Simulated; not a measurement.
# CH₂GaNO: geometry optimisation

Aim: relax CH₂GaNO at this level.

Method: RKS PBE0-D4/def2-SVPD; program: unnamed code.

## 1. Starting geometry

SMILES `N#C[O][GaH2]`, 6 atoms, charge 0, spin multiplicity 1.

Atoms are counted from 1 here; the program's logs count them from 0.

Bond lengths: N1–C2 1.179 Å, C2–O3 1.283 Å, O3–Ga4 1.879 Å, Ga4–H5 1.557 Å, Ga4–H6 1.554 Å. Angles: N1–C2–O3 178.4°, C2–O3–Ga4 124.3°, O3–Ga4–H5 112.4°, O3–Ga4–H6 108.0°, H5–Ga4–H6 139.6°.

Geometry (Å):

```mol
CH2GaNO
  3D, bonds by distance, orders not assigned

  6  5  0  0  0  0  0  0  0  0999 V2000
    1.6496   -2.0595    0.2269 N   0  0
    0.8826   -1.2112    0.5151 C   0  0
    0.0496   -0.2996    0.8632 O   0  0
   -0.7091    0.9475   -0.3194 Ga  0  0
   -0.2146    0.7544   -1.7828 H   0  0
   -1.6580    1.8684    0.4970 H   0  0
  1  2  8  0
  2  3  8  0
  3  4  8  0
  4  5  8  0
  4  6  8  0
M  END
```

## 2. Relaxation

File input.yaml:

```yaml
crystal:
  periodic: [false, false, false]
  atoms:
    - { symbol: "N", position_ang: [1.649582, -2.059513, 0.226859] }
    - { symbol: C, position_ang: [0.882602, -1.211195, 0.515127] }
    - { symbol: O, position_ang: [0.04957, -0.299625, 0.863241] }
    - { symbol: Ga, position_ang: [-0.709086, 0.94748, -0.319393] }
    - { symbol: H, position_ang: [-0.214641, 0.754415, -1.78282] }
    - { symbol: H, position_ang: [-1.658046, 1.868448, 0.496985] }
basis:
  gaussian: { orbitals: def2-SVPD }
hamiltonian:
  xc: pbe0
  dispersion: d4
output:
  forces: true
relax:
  f_tol: 0.003
  max_steps: 120
```

The run is started by

```console
$ dft run input.yaml --threads 1 --pin off --max-ram 2560MiB --backend cpu --events-out ev --progress --plain --runs-dir out
```

The log of the run:

```text
Warning: RAYON_NUM_THREADS=1 ignored (pool sized by the plan → 1); use --threads N
The last accepted step is kept in <dir> (removed where the run ends without a failure and the disk answers)
Engine: dft, aarch64-unknown-linux-gnu
Functional definition: PBE0
  parameter a = 0.25
  parameter kappa = 0.804
  parameter beta = 0.06672455060314922
  exchange = (1 - a)*pbe_x(kappa = kappa, mu = beta*pi^2/3) + a*exact_x
  correlation = pbe_c(beta = beta)
1242 factors; integrals over basis functions are off by at most 3.5e-4 eV
mean field evaluation 1: about -56956.3431 eV, gradient 5.4e1 eV
mean field evaluation 2: about -56941.5644 eV, gradient 9.4e1 eV
mean field evaluation 4: about -56961.6391 eV, gradient 1.1e1 eV
mean field evaluation 8: about -56961.9045 eV, gradient 1.2e-1 eV
mean field evaluation 16: about -56961.9046 eV, gradient 8.0e-5 eV
mean field -56961.90458660 eV, -2093.3113833920 hartree, gradient 8.0e-5 eV, S^2 0.000000; 0 other end points of the search recorded, 0 dependent functions left out
the calculation of the forces begins
reference -56961.90462273 eV, -2093.3113847197 hartree; 27, 27 occupied and 90, 90 virtual orbitals, 1242 factors
relax step   1: F+E_penalty+E_count = -56961.99608217 eV  Δ(F+E_penalty+E_count) = +0.000e0 eV  max|allowed force component| = 1.298e0 eV/Å  Δτ_max = 0.0000 Å  (26 SCF iters, accepted)
these checks for a lower state are left out or cut short: starts, cluster_reference, orbital_swaps, neighbouring_geometries, increment
1242 factors; integrals over basis functions are off by at most 3.2e-4 eV
mean field -56961.92704972 eV, -2093.3122088965 hartree, gradient 1.4e-5 eV, S^2 0.000000; 0 other end points of the search recorded, 0 dependent functions left out
the calculation of the forces begins
reference -56961.92708587 eV, -2093.3122102249 hartree; 27, 27 occupied and 90, 90 virtual orbitals, 1242 factors
relax step   2: F+E_penalty+E_count = -56962.01905000 eV  Δ(F+E_penalty+E_count) = -2.297e-2 eV  max|allowed force component| = 2.122e-1 eV/Å  Δτ_max = 0.0225 Å  (34 SCF iters, accepted)
these checks for a lower state are left out or cut short: starts, cluster_reference, orbital_swaps, neighbouring_geometries, increment
1242 factors; integrals over basis functions are off by at most 3.2e-4 eV
mean field -56961.92842440 eV, -2093.3122594150 hartree, gradient 1.4e-5 eV, S^2 0.000000; 0 other end points of the search recorded, 0 dependent functions left out
the calculation of the forces begins
reference -56961.92846056 eV, -2093.3122607439 hartree; 27, 27 occupied and 90, 90 virtual orbitals, 1242 factors
relax step   3: F+E_penalty+E_count = -56962.02057847 eV  Δ(F+E_penalty+E_count) = -1.528e-3 eV  max|allowed force component| = 7.184e-2 eV/Å  Δτ_max = 0.0057 Å  (34 SCF iters, accepted)
these checks for a lower state are left out or cut short: starts, cluster_reference, orbital_swaps, neighbouring_geometries, increment
1242 factors; integrals over basis functions are off by at most 3.2e-4 eV
mean field evaluation 32: about -56961.8853 eV, gradient 6.6e-4 eV
mean field -56961.92864866 eV, -2093.3122676562 hartree, gradient 1.4e-5 eV, S^2 0.000000; 0 other end points of the search recorded, 0 dependent functions left out
the calculation of the forces begins
reference -56961.92868482 eV, -2093.3122689853 hartree; 27, 27 occupied and 90, 90 virtual orbitals, 1242 factors
relax step   4: F+E_penalty+E_count = -56962.02079045 eV  Δ(F+E_penalty+E_count) = -2.120e-4 eV  max|allowed force component| = 4.207e-2 eV/Å  Δτ_max = 0.0030 Å  (35 SCF iters, accepted)
these checks for a lower state are left out or cut short: starts, cluster_reference, orbital_swaps, neighbouring_geometries, increment
1242 factors; integrals over basis functions are off by at most 3.2e-4 eV
mean field -56961.92883971 eV, -2093.3122746773 hartree, gradient 1.4e-5 eV, S^2 0.000000; 0 other end points of the search recorded, 0 dependent functions left out
the calculation of the forces begins
reference -56961.92887590 eV, -2093.3122760073 hartree; 27, 27 occupied and 90, 90 virtual orbitals, 1242 factors
relax step   5: F+E_penalty+E_count = -56962.02092591 eV  Δ(F+E_penalty+E_count) = -1.355e-4 eV  max|allowed force component| = 7.968e-3 eV/Å  Δτ_max = 0.0047 Å  (34 SCF iters, accepted)
these checks for a lower state are left out or cut short: starts, cluster_reference, orbital_swaps, neighbouring_geometries, increment
1242 factors; integrals over basis functions are off by at most 3.2e-4 eV
mean field -56961.92887053 eV, -2093.3122758100 hartree, gradient 1.5e-5 eV, S^2 0.000000; 0 other end points of the search recorded, 0 dependent functions left out
the calculation of the forces begins
reference -56961.92890672 eV, -2093.3122771397 hartree; 27, 27 occupied and 90, 90 virtual orbitals, 1242 factors
relax step   6: F+E_penalty+E_count = -56962.02094109 eV  Δ(F+E_penalty+E_count) = -1.518e-5 eV  max|allowed force component| = 4.041e-3 eV/Å  Δτ_max = 0.0026 Å  (24 SCF iters, accepted)
these checks for a lower state are left out or cut short: starts, cluster_reference, orbital_swaps, neighbouring_geometries, increment
1242 factors; integrals over basis functions are off by at most 3.2e-4 eV
mean field -56961.92891712 eV, -2093.3122775219 hartree, gradient 8.9e-6 eV, S^2 0.000000; 0 other end points of the search recorded, 0 dependent functions left out
the calculation of the forces begins
reference -56961.92895329 eV, -2093.3122788513 hartree; 27, 27 occupied and 90, 90 virtual orbitals, 1242 factors
relax step   7: F+E_penalty+E_count = -56962.02095046 eV  Δ(F+E_penalty+E_count) = -9.367e-6 eV  max|allowed force component| = 1.711e-3 eV/Å  Δτ_max = 0.0034 Å  (25 SCF iters, accepted)
1242 factors; integrals over basis functions are off by at most 3.2e-4 eV
mean field evaluation 64: about -56961.8850 eV, gradient 5.5e-1 eV
mean field -56961.92891712 eV, -2093.3122775219 hartree, gradient 8.9e-6 eV, S^2 0.000000; 1 other end points of the search recorded, 0 dependent functions left out
the calculation of the forces begins
reference -56961.92895329 eV, -2093.3122788513 hartree; 27, 27 occupied and 90, 90 virtual orbitals, 1242 factors
Total energy: -56962.02098663 eV, -2093.3156610142 hartree
Atom 0 at     1.636511    -2.045172     0.232459 Å, force    -0.000669     0.000704     0.000368 eV/Å
Atom 1 at     0.879645    -1.207935     0.516292 Å, force     0.001524    -0.001711    -0.000465 eV/Å
Atom 2 at     0.053574    -0.300261     0.848125 Å, force    -0.000999     0.001166     0.000133 eV/Å
Atom 3 at    -0.700787     0.934804    -0.312198 Å, force     0.000168    -0.000294     0.000420 eV/Å
Atom 4 at    -0.222194     0.761260    -1.773757 Å, force    -0.000163     0.000298    -0.000400 eV/Å
Atom 5 at    -1.646768     1.857313     0.489078 Å, force     0.000138    -0.000163    -0.000056 eV/Å
Dipole moment:    -0.753713     0.976117    -0.230257 e Å
```

It took 37 s on 1 thread of Arm Neoverse V2, shared host; peak memory 0.27 GiB.

The steps of the relaxation:

| step | energy from step 1 (eV) | largest force component (eV/Å) |
| --- | --- | --- |
| 1 | 0.0000 | 1.2976 |
| 2 | -0.0230 | 0.2122 |
| 3 | -0.0245 | 0.0718 |
| 4 | -0.0247 | 0.0421 |
| 5 | -0.0248 | 0.0080 |
| 6 | -0.0249 | 0.0040 |
| 7 | -0.0249 | 0.0017 |

Bonds that changed most:

| bond | before (Å) | after (Å) | change (Å) |
| --- | --- | --- | --- |
| O3–Ga4 | 1.879 | 1.855 | -0.024 |
| N1–C2 | 1.179 | 1.164 | -0.016 |
| C2–O3 | 1.283 | 1.271 | -0.012 |
| Ga4–H5 | 1.557 | 1.548 | -0.009 |
| Ga4–H6 | 1.554 | 1.545 | -0.009 |

## 3. Summary of results

| quantity | value |
| --- | --- |
| energy gained | 0.0249 eV |
| root mean square move | 0.016 Å |
| dipole moment | 6.03 D |

**Reading.** Bond lengths: N1–C2 1.164 Å, C2–O3 1.271 Å, O3–Ga4 1.855 Å, Ga4–H5 1.548 Å, Ga4–H6 1.545 Å. Angles: N1–C2–O3 179.0°, C2–O3–Ga4 125.2°, O3–Ga4–H5 113.0°, O3–Ga4–H6 108.8°, H5–Ga4–H6 138.2°. No frequencies were computed here.
